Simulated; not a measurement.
**In3BiS3: a trial structure relaxed**

Aim: relax a trial structure of In3BiS3 and see where it ends.

Program: an electronic-structure code. Level of theory: DFT PBE, scalar-relativistic, plane waves, PAW. These are calculated values, not measurements.

## Step 1: The starting structure

Symmetry: Pm-3m, No. 221, cubic system. The conventional cell has a = 5.689 Å, b = 5.689 Å, c = 5.689 Å, α = 90.00°, β = 90.00°, γ = 90.00°. Around In (site symmetry 4/mmm) lie 4 S at 2.84 Å. Around Bi (site symmetry m-3m) lie 6 S at 2.84 Å. S (site symmetry 4/mmm) has 4 In at 2.84 Å and 2 Bi at 2.84 Å in its first shell of neighbours.

Structure file:

```cif
data_structure
_symmetry_space_group_name_H-M 'P 1'
_symmetry_Int_Tables_number 1
_cell_length_a 5.6887
_cell_length_b 5.6887
_cell_length_c 5.6887
_cell_angle_alpha 90.000
_cell_angle_beta 90.000
_cell_angle_gamma 90.000
_cell_volume 184.10
loop_
_atom_site_label
_atom_site_type_symbol
_atom_site_fract_x
_atom_site_fract_y
_atom_site_fract_z
_atom_site_occupancy
In1 In 0.50000 0.50000 0.00000 1
In2 In 0.00000 0.50000 0.50000 1
In3 In 0.50000 0.00000 0.50000 1
Bi1 Bi 0.00000 0.00000 0.00000 1
S1 S 0.00000 0.50000 0.00000 1
S2 S 0.00000 0.00000 0.50000 1
S3 S 0.50000 0.00000 0.00000 1
```

Recipe of the guess: species swapped into a database cell of Ca3PCl3 (Pm-3m, No. 221), with S on the Ca sites, Bi on the P sites and In on the Cl sites. Lengths come from tabulated atomic sizes and are only a guess.

## Step 2: Probe: one point on a coarse mesh

The input, input.yaml:

```yaml
crystal:
  lattice:
    - [5.68874969, 0.0, 0.0]
    - [0.0, 5.68874969, 0.0]
    - [0.0, 0.0, 5.68874969]
  atoms:
    - { symbol: In, position: [0.5, 0.5, 0.0] }
    - { symbol: In, position: [0.0, 0.5, 0.5] }
    - { symbol: In, position: [0.5, 0.0, 0.5] }
    - { symbol: Bi, position: [0.0, 0.0, 0.0] }
    - { symbol: S, position: [0.0, 0.5, 0.0] }
    - { symbol: S, position: [0.0, 0.0, 0.5] }
    - { symbol: S, position: [0.5, 0.0, 0.0] }
basis:
  ecutwfc: 420
kpoints:
  mp_grid: { grid: [4, 4, 4] }
hamiltonian:
  xc: pbe
scf:
  occupations: { method: gaussian, width: 0.1 }
  lower_state_search: "off"
output:
  forces: true
  stress: true
  eigenvalues: true
```

On the command line:

```bash
> dft run input.yaml --threads 1 --pin off --max-ram 2560MiB --backend cpu --events-out ev --progress --plain --runs-dir out
```

What it wrote (excerpt; [...] marks lines left out):

```text
[...]
SCF converged after 7 iterations
Free energy (F): -31897.427484 eV
[...]
E sigma→0 (E₀):  -31897.419904 eV
Entropy (-TS):   -0.015159 eV (-2.166 meV/atom)
Fermi energy:    8.450505 eV
[...]
--- Forces (eV/Å), atoms counted from 1 ---
  atom   1  In    -0.00000000     0.00000000     0.00000000
  atom   2  In     0.00000000     0.00000000     0.00000000
  atom   3  In     0.00000000    -0.00000000    -0.00000000
  atom   4  Bi    -0.00000000     0.00000000     0.00000000
  atom   5  S     -0.00000000     0.00000000    -0.00000000
  atom   6  S     -0.00000000     0.00000000     0.00000000
  atom   7  S     -0.00000000     0.00000000    -0.00000000
[...]
--- Stress (GPa, compression-positive) ---
        2.032396       0.000000       0.000000
        0.000000       2.032396       0.000000
        0.000000       0.000000       2.032396
  P = ⅓ Tr σ = 2.0324 GPa (20.324 kbar)
--- Band table (eV; the first three rows and the last of 10) ---
[...]
```

Run time: 5.1 s. Hardware: 1 thread of AMD EPYC 7B13 (Zen 3), shared host; peak memory 0.49 GiB.

The probe gives pressure 2.0 GPa, largest force 0.00 eV/Å, gap on this mesh none (metal). The relaxation goes to the converged mesh at once.

## Step 3: Final relaxation

Changes to input.yaml since step 2:

```diff
@@ -16,3 +16,3 @@
 kpoints:
-  mp_grid: { grid: [4, 4, 4] }
+  mp_grid: { grid: [8, 8, 8] }
 hamiltonian:
@@ -21,3 +21,2 @@
   occupations: { method: gaussian, width: 0.1 }
-  lower_state_search: "off"
 output:
@@ -26 +25,6 @@
   eigenvalues: true
+relax:
+  adjacent_minimum: "off"
+  f_tol: 0.01
+  max_steps: 80
+  cell: { stress_tol: 0.05 }
```

On the command line:

```bash
> dft run input.yaml --threads 1 --pin off --max-ram 2560MiB --backend cpu --events-out ev --progress --plain --runs-dir out
```

What it wrote:

```text
Warning: RAYON_NUM_THREADS=1 ignored (pool sized by the plan → 1); use --threads N
Engine: dft, x86_64-unknown-linux-gnu
Pseudopotentials: kind: paw
Pseudopotential: In, paw, valence charge 13, recommended cutoff 420 eV (normal), In.paw
Pseudopotential: Bi, paw, valence charge 15, recommended cutoff 420 eV (normal), Bi.paw
Pseudopotential: S, paw, valence charge 6, recommended cutoff 420 eV (normal), S.paw
Functional definition: PBE
  parameter kappa = 0.804
  parameter beta = 0.06672455060314922
  exchange = pbe_x(kappa = kappa, mu = beta*pi^2/3)
  correlation = pbe_c(beta = beta)
Crystal: 7 atoms, lattice volume = 184.099 Å³
Basis set: ecut = 420 eV, 3695 PW (Γ), exchange–correlation on 80×80×80 points (8 copies of the dense FFT grid, shifted against one another)
Bands: 44, of which v1, the nominal top of the filled ones, is band 36 counted from 1 (35 counted from 0)
Symmetry: 48 space group operations
Space group: Pm-3m (ITA 221), of the structure as read, at distance tolerance 5.7e-5 Å
k-points: 35 of 512
Non-local potential: In, projectors of the file, l = 0: 2, l = 1: 2, l = 2: 2, l = 3: 2
Non-local potential: Bi, projectors of the file, l = 0: 2, l = 1: 2, l = 2: 2, l = 3: 2
Non-local potential: S, projectors of the file, l = 0: 2, l = 1: 2, l = 2: 2
PAW form: soft (Blöchl's): semilocal exchange-correlation on the pseudo side does not see the compensation charge
PAW one-centre angular grid: In, 590 points (default); XC on 64 Gauss nodes
PAW one-centre angular grid: Bi, 590 points (default); XC on 64 Gauss nodes
PAW one-centre angular grid: S, 110 points (default); XC on 64 Gauss nodes
Initial density: superposition of atomic densities (neutral atoms: chi_scale 0, normalization atom), corrected by the library's trained network
Initial wavefunctions: pseudopotential atomic-orbital guess
Functional: x = pbe(κ = 0.804, μ = 0.2195149727645171), c = pbe(β = 0.06672455060314922)
SCF iter   1: F=—  HF=-31897.194434 eV  |F-HF|=—  |Δ(HF+E_count)|=         —  Δρ=3.60e-3  dr2=4.74e-2  ethr=1.77e-3  ⟨swp⟩=6.7  Hψ=6540  notcnv=0
preconditioner: auto → Kerker (q_TF=auto, 2.333 Å⁻¹)  [metal: Δε(μ)=0.133 eV  Ē_g=12.369 eV  σ=0.100 eV  W_gap=0.48  n_scr=32 (ndim 8)  ℏωp=21.5 eV  f_vac=0.000  D(μ)=1.53/eV (n_scr^D=6)]
SCF iter   2: F=—  HF=-31897.183304 eV  |F-HF|=—  |Δ(HF+E_count)|=   1.11e-2  Δρ=1.79e-3  dr2=1.24e-2  ethr=6.58e-5  ⟨swp⟩=1.3  Hψ=1938  notcnv=0
preconditioner: auto → Resta (q_TF=auto, 2.333 Å⁻¹)  ε∞=4.0  [insulator: Δε(μ)=0.156 eV  Ē_g=12.376 eV  σ=0.100 eV  W_gap=0.52  n_scr=32 (ndim 8)  ℏωp=21.5 eV  f_vac=0.000  D(μ)=1.56/eV (n_scr^D=6)  ε∞_Penn≈4.0]
SCF iter   3: F=—  HF=-31897.180379 eV  |F-HF|=—  |Δ(HF+E_count)|=   2.93e-3  Δρ=4.71e-4  dr2=1.13e-3  ethr=1.72e-5  ⟨swp⟩=2.0  Hψ=1845  notcnv=0
SCF iter   4: F=—  HF=-31897.180196 eV  |F-HF|=—  |Δ(HF+E_count)|=   1.82e-4  Δρ=1.88e-4  dr2=1.23e-4  ethr=1.57e-6  ⟨swp⟩=2.0  Hψ=2731  notcnv=0
SCF iter   5: F=—  HF=-31897.180184 eV  |F-HF|=—  |Δ(HF+E_count)|=   1.27e-5  Δρ=5.10e-5  dr2=5.90e-6  ethr=1.71e-7  ⟨swp⟩=3.0  Hψ=2798  notcnv=0
SCF iter   6: F=—  HF=-31897.180554 eV  |F-HF|=—  |Δ(HF+E_count)|=   3.70e-4  Δρ=1.28e-5  dr2=3.47e-7  ethr=8.20e-9  ⟨swp⟩=2.0  Hψ=2717  notcnv=0
SCF iter   7: F=-31897.180554 eV  HF=-31897.180554 eV  |F-HF|=1.10e-8  |Δ(HF+E_count)|=   2.21e-7  Δρ=4.82e-6  dr2=4.26e-8  ethr=1.39e-10  ⟨swp⟩=10.1  Hψ=7174  notcnv=0
SCF 1 converged in 7 iterations: F = -31897.180554 eV  dr2 = 4.26e-8
relax step   1: F+E_penalty+E_count = -31897.18055431 eV  Δ(F+E_penalty+E_count) = +0.000e0 eV  max|allowed force component| = 3.193e-28 eV/Å  Δτ_max = 0.0000 Å  P = +2.706 GPa  Ω = 184.099 Å³  (7 SCF iters, dr2 threshold 1.00e-7 eV, accepted)
Crystal: 7 atoms, lattice volume = 199.932 Å³
Basis set: ecut = 420 eV, 3887 PW (Γ), exchange–correlation on 80×80×80 points (8 copies of the dense FFT grid, shifted against one another)
Initial density: handed on by an earlier stage of this run
Initial wavefunctions: those handed on with the density
iter 1 solved again at ethr=4.46e-5 eV; its pass at ethr=3.10e-3 eV (dr2=3.21e-2 eV) is discarded
SCF iter   1: F=—  HF=-31897.267724 eV  |F-HF|=—  |Δ(HF+E_count)|=         —  Δρ=2.18e-3  dr2=3.19e-2  ethr=4.46e-5  ⟨swp⟩=1.9  Hψ=8131  notcnv=0
preconditioner: auto → Kerker (q_TF=auto, 2.301 Å⁻¹)  [metal: Δε(μ)=0.023 eV  Ē_g=12.102 eV  σ=0.100 eV  W_gap=0.13  n_scr=32 (ndim 8)  ℏωp=20.7 eV  f_vac=0.000  D(μ)=3.20/eV (n_scr^D=18)]
SCF iter   2: F=—  HF=-31897.264881 eV  |F-HF|=—  |Δ(HF+E_count)|=   2.84e-3  Δρ=1.45e-3  dr2=1.82e-2  ethr=4.43e-5  ⟨swp⟩=1.0  Hψ=1540  notcnv=0
SCF iter   3: F=—  HF=-31897.261541 eV  |F-HF|=—  |Δ(HF+E_count)|=   3.34e-3  Δρ=5.08e-4  dr2=2.64e-3  ethr=2.53e-5  ⟨swp⟩=1.9  Hψ=1607  notcnv=0
SCF iter   4: F=—  HF=-31897.261192 eV  |F-HF|=—  |Δ(HF+E_count)|=   3.49e-4  Δρ=1.97e-4  dr2=1.37e-4  ethr=3.66e-6  ⟨swp⟩=2.0  Hψ=1940  notcnv=0
SCF iter   5: F=—  HF=-31897.261447 eV  |F-HF|=—  |Δ(HF+E_count)|=   2.54e-4  Δρ=6.29e-5  dr2=2.02e-5  ethr=1.91e-7  ⟨swp⟩=2.0  Hψ=1967  notcnv=0
SCF iter   6: F=—  HF=-31897.261451 eV  |F-HF|=—  |Δ(HF+E_count)|=   4.22e-6  Δρ=1.71e-5  dr2=8.81e-7  ethr=2.81e-8  ⟨swp⟩=2.0  Hψ=1995  notcnv=0
SCF iter   7: F=-31897.261451 eV  HF=-31897.261451 eV  |F-HF|=7.23e-8  |Δ(HF+E_count)|=   4.57e-7  Δρ=5.73e-6  dr2=5.92e-8  ethr=9.72e-10  ⟨swp⟩=6.1  Hψ=6345  notcnv=0
SCF 2 converged in 7 iterations: F = -31897.261451 eV  dr2 = 5.92e-8
relax step   2: F+E_penalty+E_count = -31897.26145133 eV  Δ(F+E_penalty+E_count) = -8.090e-2 eV  max|allowed force component| = 1.193e-28 eV/Å  Δτ_max = 0.0000 Å  P = -0.707 GPa  Ω = 199.932 Å³  energy of the carried Pulay correction = -2.932e-3 eV  (7 SCF iters, dr2 threshold 7.00e-7 eV, accepted)
Crystal: 7 atoms, lattice volume = 196.431 Å³
iter 1 solved again at ethr=2.19e-6 eV; its pass at ethr=3.10e-3 eV (dr2=1.58e-3 eV) is discarded
SCF iter   1: F=—  HF=-31897.270984 eV  |F-HF|=—  |Δ(HF+E_count)|=         —  Δρ=4.87e-4  dr2=1.56e-3  ethr=2.19e-6  ⟨swp⟩=2.0  Hψ=7410  notcnv=0
preconditioner: auto → Kerker (q_TF=auto, 2.308 Å⁻¹)  [metal: Δε(μ)=0.057 eV  Ē_g=12.174 eV  σ=0.100 eV  W_gap=0.31  n_scr=32 (ndim 8)  ℏωp=20.9 eV  f_vac=0.000  D(μ)=2.57/eV (n_scr^D=18)]
SCF iter   2: F=—  HF=-31897.270832 eV  |F-HF|=—  |Δ(HF+E_count)|=   1.52e-4  Δρ=3.16e-4  dr2=8.61e-4  ethr=2.17e-6  ⟨swp⟩=1.0  Hψ=1540  notcnv=0
SCF iter   3: F=—  HF=-31897.270669 eV  |F-HF|=—  |Δ(HF+E_count)|=   1.63e-4  Δρ=1.14e-4  dr2=1.35e-4  ethr=1.20e-6  ⟨swp⟩=1.8  Hψ=1599  notcnv=0
SCF iter   4: F=—  HF=-31897.270930 eV  |F-HF|=—  |Δ(HF+E_count)|=   2.61e-4  Δρ=4.29e-5  dr2=5.99e-6  ethr=1.88e-7  ⟨swp⟩=2.0  Hψ=1932  notcnv=0
SCF iter   5: F=—  HF=-31897.270931 eV  |F-HF|=—  |Δ(HF+E_count)|=   1.14e-6  Δρ=1.37e-5  dr2=8.99e-7  ethr=8.32e-9  ⟨swp⟩=2.0  Hψ=1962  notcnv=0
SCF iter   6: F=-31897.270931 eV  HF=-31897.270931 eV  |F-HF|=8.48e-9  |Δ(HF+E_count)|=   2.03e-7  Δρ=3.92e-6  dr2=4.05e-8  ethr=9.72e-10  ⟨swp⟩=5.4  Hψ=5755  notcnv=0
SCF 3 converged in 6 iterations: F = -31897.270931 eV  dr2 = 4.05e-8
relax step   3: F+E_penalty+E_count = -31897.27093141 eV  Δ(F+E_penalty+E_count) = -9.480e-3 eV  max|allowed force component| = 4.356e-29 eV/Å  Δτ_max = 0.0000 Å  P = -0.093 GPa  Ω = 196.431 Å³  energy of the carried Pulay correction = -2.305e-3 eV  (6 SCF iters, dr2 threshold 7.00e-7 eV, accepted)
Crystal: 7 atoms, lattice volume = 195.956 Å³
iter 1 solved again at ethr=5.23e-8 eV; its pass at ethr=3.10e-3 eV (dr2=3.76e-5 eV) is discarded
SCF iter   1: F=—  HF=-31897.270897 eV  |F-HF|=—  |Δ(HF+E_count)|=         —  Δρ=6.77e-5  dr2=3.06e-5  ethr=5.23e-8  ⟨swp⟩=2.9  Hψ=6951  notcnv=0
preconditioner: auto → Kerker (q_TF=auto, 2.309 Å⁻¹)  [metal: Δε(μ)=0.058 eV  Ē_g=12.180 eV  σ=0.100 eV  W_gap=0.31  n_scr=32 (ndim 8)  ℏωp=20.9 eV  f_vac=0.000  D(μ)=2.57/eV (n_scr^D=18)]
SCF iter   2: F=—  HF=-31897.271165 eV  |F-HF|=—  |Δ(HF+E_count)|=   2.68e-4  Δρ=4.41e-5  dr2=1.68e-5  ethr=4.25e-8  ⟨swp⟩=1.0  Hψ=1540  notcnv=0
SCF iter   3: F=—  HF=-31897.271163 eV  |F-HF|=—  |Δ(HF+E_count)|=   2.42e-6  Δρ=1.66e-5  dr2=2.77e-6  ethr=2.33e-8  ⟨swp⟩=1.8  Hψ=1586  notcnv=0
SCF iter   4: F=—  HF=-31897.271162 eV  |F-HF|=—  |Δ(HF+E_count)|=   4.24e-7  Δρ=6.07e-6  dr2=1.32e-7  ethr=3.84e-9  ⟨swp⟩=2.0  Hψ=1911  notcnv=0
SCF iter   5: F=-31897.271162 eV  HF=-31897.271162 eV  |F-HF|=3.24e-10  |Δ(HF+E_count)|=   1.90e-8  Δρ=1.96e-6  dr2=1.83e-8  ethr=3.00e-11  ⟨swp⟩=5.7  Hψ=5780  notcnv=0
SCF 4 converged in 5 iterations: F = -31897.271162 eV  dr2 = 1.83e-8
relax step   4: F+E_penalty+E_count = -31897.27116243 eV  Δ(F+E_penalty+E_count) = -2.310e-4 eV  max|allowed force component| = 9.419e-30 eV/Å  Δτ_max = 0.0000 Å  P = -0.005 GPa  Ω = 195.956 Å³  energy of the carried Pulay correction = -2.218e-3 eV  (5 SCF iters, dr2 threshold 2.16e-8 eV, accepted)
Initial wavefunctions: pseudopotential atomic-orbital guess (no wavefunctions were taken with the density)
iter 1 solved again at ethr=8.64e-8 eV; its pass at ethr=3.10e-3 eV (dr2=6.22e-5 eV) is discarded
SCF iter   1: F=—  HF=-31897.272025 eV  |F-HF|=—  |Δ(HF+E_count)|=         —  Δρ=1.89e-4  dr2=4.09e-6  ethr=8.64e-8  ⟨swp⟩=3.4  Hψ=10926  notcnv=0
preconditioner: auto → Kerker (q_TF=auto, 2.309 Å⁻¹)  [metal: Δε(μ)=0.058 eV  Ē_g=12.180 eV  σ=0.100 eV  W_gap=0.31  n_scr=32 (ndim 8)  ℏωp=20.9 eV  f_vac=0.000  D(μ)=2.58/eV (n_scr^D=18)]
SCF iter   2: F=—  HF=-31897.272950 eV  |F-HF|=—  |Δ(HF+E_count)|=   9.25e-4  Δρ=9.49e-5  dr2=8.93e-7  ethr=5.67e-9  ⟨swp⟩=2.2  Hψ=2687  notcnv=0
SCF iter   3: F=—  HF=-31897.273167 eV  |F-HF|=—  |Δ(HF+E_count)|=   2.17e-4  Δρ=1.46e-5  dr2=5.45e-8  ethr=1.24e-9  ⟨swp⟩=2.0  Hψ=2589  notcnv=0
SCF iter   4: F=—  HF=-31897.273171 eV  |F-HF|=—  |Δ(HF+E_count)|=   4.44e-6  Δρ=9.86e-7  dr2=3.44e-9  ethr=7.57e-11  ⟨swp⟩=2.9  Hψ=2637  notcnv=0
SCF iter   5: F=—  HF=-31897.273171 eV  |F-HF|=—  |Δ(HF+E_count)|=   7.73e-9  Δρ=5.01e-7  dr2=1.19e-9  ethr=4.78e-12  ⟨swp⟩=1.9  Hψ=1646  notcnv=0
SCF iter   6: F=—  HF=-31897.273171 eV  |F-HF|=—  |Δ(HF+E_count)|=   2.29e-9  Δρ=1.76e-7  dr2=1.88e-10  ethr=1.65e-12  ⟨swp⟩=2.0  Hψ=1872  notcnv=0
SCF iter   7: F=-31897.273171 eV  HF=-31897.273171 eV  |F-HF|=0.00e0  |Δ(HF+E_count)|=  2.33e-10  Δρ=5.47e-8  dr2=8.72e-12  ethr=1.00e-12  ⟨swp⟩=4.7  Hψ=5568  notcnv=0
SCF 5 converged in 7 iterations: F = -31897.273171 eV  dr2 = 8.72e-12
relax step   5: F+E_penalty+E_count = -31897.27317139 eV  Δ(F+E_penalty+E_count) = -2.009e-3 eV  max|allowed force component| = 1.992e-29 eV/Å  Δτ_max = 0.0000 Å  P = -0.011 GPa  Ω = 195.956 Å³  stress off target by 1.14e-2 GPa  SCF on the basis re-selected at this cell (its energy is not comparable with the rows above)  (7 SCF iters)
basis re-selected at this cell: Δ(F+E_penalty+E_count) = -2.009e-3 eV, ΔP = -0.007 GPa vs the last step (what re-selecting the basis moved, of the pressure what is left beyond the Pulay correction that the steps carried, after the strain that the cell walked since its last selection, with what the two solves' SCF thresholds leave and, on support functions, any second-order correction that the steps lacked; it is no measure of the basis error at this ecutwfc). This SCF's stress stands 1.14e-2 GPa from its target on what of the cell is left free (relax.cell.stress_tol is 5.00e-2 GPa) and its largest allowed force component is 1.99e-29 eV/Å (relax.f_tol is 1.00e-2 eV/Å): within both
SCF converged after 7 iterations
Free energy (F): -31897.273171 eV
Harris-Foulkes:  -31897.273171 eV  (|F-HF|=0.00e0)
Internal energy: -31897.260287 eV  (E = F + TS)
E sigma→0 (E₀):  -31897.266729 eV
Entropy (-TS):   -0.012884 eV (-1.841 meV/atom)
Fermi energy:    7.617178 eV
--- Per-component energies (eV) ---
  E_band       = -306.755346
  E_kinetic    = 1337.059704
  E_local      = -5800.183333  (includes V_loc(G=0)·N_el)
  E_nonlocal   = 1747.013431
  E_hartree    = 2152.396076
  E_xc         = -1088.643525
  E_vxc        = -703.082008  (∫ρ·V_xc dr)
  E_paw        = -24916.901185  (= ΣΔE_a)
  E_vpaw       = -1192.355024  (= ΣTr[D̂ρ^β])
  E_aug_tail   = -0.000356  (compensation charges beyond the density's cutoff)
  E_ewald      = -5328.001099
  E_smearing   = -0.012884  (= −TS)
  E_closure    = -0.000000  (closes the sum)
  Σ components = -31897.273171   (vs F -31897.273171, Δ=0.00e0)
--- Forces (eV/Å), atoms counted from 1 ---
  atom   1  In    -0.00000000    -0.00000000     0.00000000
  atom   2  In     0.00000000    -0.00000000    -0.00000000
  atom   3  In    -0.00000000    -0.00000000     0.00000000
  atom   4  Bi    -0.00000000    -0.00000000     0.00000000
  atom   5  S     -0.00000000    -0.00000000     0.00000000
  atom   6  S     -0.00000000    -0.00000000     0.00000000
  atom   7  S     -0.00000000    -0.00000000    -0.00000000
  max |Σ_I F_I| component: 3.73e-29 eV/Å
--- Stress (GPa, compression-positive) ---
       -0.011384       0.000000       0.000000
        0.000000      -0.011384       0.000000
        0.000000       0.000000      -0.011384
  P = ⅓ Tr σ = -0.0114 GPa (-0.114 kbar)
--- Band table (eV; the first three rows and the last of 35) ---
  k-point 0: bands = ["-16.2636", "-16.2636", "-16.2523", "-16.2523", "-16.2523", "-7.1652", "-7.0566", "-7.0566", "-6.8272", "-6.8272", "-6.8272", "-6.7893", "-6.7893", "-6.7533", "-6.7533", "-6.7533", "-6.7463", "-6.7463", "-6.7463", "-6.7447", "-6.3506", "-4.7627", "-4.7627", "-2.2572", "1.8756", "1.8756", "1.8756", "3.2482", "3.9730", "3.9730", "3.9730", "4.2830", "4.2830", "4.2830", "4.4760", "4.4760", "10.0334", "10.0334", "10.0334", "11.2497", "11.2497", "11.2497", "11.5721", "11.5721"]
  k-point 1: bands = ["-16.2636", "-16.2631", "-16.2523", "-16.2523", "-16.2523", "-7.1417", "-7.0517", "-7.0425", "-6.8269", "-6.8243", "-6.8243", "-6.7915", "-6.7896", "-6.7537", "-6.7537", "-6.7535", "-6.7494", "-6.7494", "-6.7477", "-6.7463", "-6.3365", "-4.8177", "-4.7781", "-2.3521", "1.9144", "1.9144", "2.0327", "3.1249", "3.4721", "3.9447", "3.9447", "4.1597", "4.2546", "4.2546", "5.0204", "5.1494", "9.8776", "9.8776", "9.8811", "10.9947", "11.2754", "11.2754", "11.2971", "11.7821"]
  k-point 2: bands = ["-16.2636", "-16.2619", "-16.2524", "-16.2524", "-16.2523", "-7.0894", "-7.0313", "-7.0062", "-6.8263", "-6.8161", "-6.8161", "-6.7992", "-6.7910", "-6.7592", "-6.7592", "-6.7561", "-6.7541", "-6.7540", "-6.7540", "-6.7463", "-6.2943", "-4.9638", "-4.8159", "-2.5458", "2.0184", "2.0184", "2.0780", "2.9723", "3.4151", "3.8281", "3.8281", "4.1695", "4.2269", "4.2269", "5.8729", "6.1388", "9.4537", "9.6111", "9.6111", "9.9058", "11.2090", "11.2090", "11.4311", "12.3511"]
  k-point 34: bands = ["-16.2585", "-16.2585", "-16.2526", "-16.2526", "-16.2526", "-6.8274", "-6.8274", "-6.8274", "-6.8163", "-6.8163", "-6.8163", "-6.7996", "-6.7957", "-6.7957", "-6.7957", "-6.7529", "-6.7529", "-6.7529", "-6.7458", "-6.7458", "-5.4560", "-5.4560", "-5.4560", "-4.3007", "1.3156", "1.3156", "1.3156", "4.9304", "4.9304", "5.3836", "5.3836", "5.3836", "5.8788", "6.2892", "6.9355", "6.9355", "6.9355", "8.5163", "8.5163", "8.5163", "9.7465", "9.7465", "9.7465", "10.5651"]
--- Relaxed structure (4 steps of the walk, 4 accepted, 1 SCFs on fresh bases) ---
  F+E_penalty+E_count = -31897.27317139 eV   max|allowed force component| = 1.992e-29 eV/Å   (the final SCF, on the basis selected at the relaxed cell)
  cell:  # Å, volume = 195.9556 Å³
    - [5.808347251965091, 1.6851887013388314e-33, -7.7037197775489426e-34]
    - [1.6851887013388314e-33, 5.808347251965091, 1.2839532962581572e-34]
    - [-1.2839532962581571e-33, 1.2839532962581572e-34, 5.808347251965091]
  atoms:
    - { symbol: In, position: [0.5, 0.5, 2.0635468609930794e-34] }
    - { symbol: In, position: [-2.1796213719267705e-33, 0.5, 0.5] }
    - { symbol: In, position: [0.5, 9.028017516853067e-34, 0.5] }
    - { symbol: Bi, position: [-5.803725546581055e-35, -2.257004379213435e-34, 1.612145985153589e-34] }
    - { symbol: S, position: [-4.642980437248007e-34, 0.5, -6.448583940611071e-35] }
    - { symbol: S, position: [7.738300728661142e-35, 1.3542026275283545e-34, 0.5] }
    - { symbol: S, position: [0.5, 6.77101313764145e-34, -6.448583940615178e-35] }
```

It took 1.7 min on 1 thread of AMD EPYC 7B13 (Zen 3), shared host; peak memory 0.61 GiB.

The steps of the relaxation:

```
step  E - E(step 1) (eV/cell)  largest force component (eV/Å)  pressure (GPa)  volume (Å³)
   1                   0.0000                          0.0000            2.71       184.10
   2                  -0.0809                          0.0000           -0.71       199.93
   3                  -0.0904                          0.0000           -0.09       196.43
   4                  -0.0906                          0.0000            0.00       195.96
   5                  -0.0926                          0.0000           -0.01       195.96
```

Step 1 is the start. Step 5 repeats the geometry before it on a plane-wave basis chosen anew for that cell, so its energy need not be comparable with the rows above.

|  | before | after | change |
| --- | --- | --- | --- |
| a (Å) | 5.689 | 5.808 | +2.1 % |
| b (Å) | 5.689 | 5.808 | +2.1 % |
| c (Å) | 5.689 | 5.808 | +2.1 % |
| volume (Å³/atom) | 26.30 | 27.99 | +6.4 % |
| shortest distance (Å) | 2.844 | 2.904 | +2.1 % |
| space group (0.01 Å) | Pm-3m | Pm-3m | same |

The run keeps the 48 symmetry operations of the start, so it could not have lowered the symmetry.

(Part 1 of 2 ends here.)
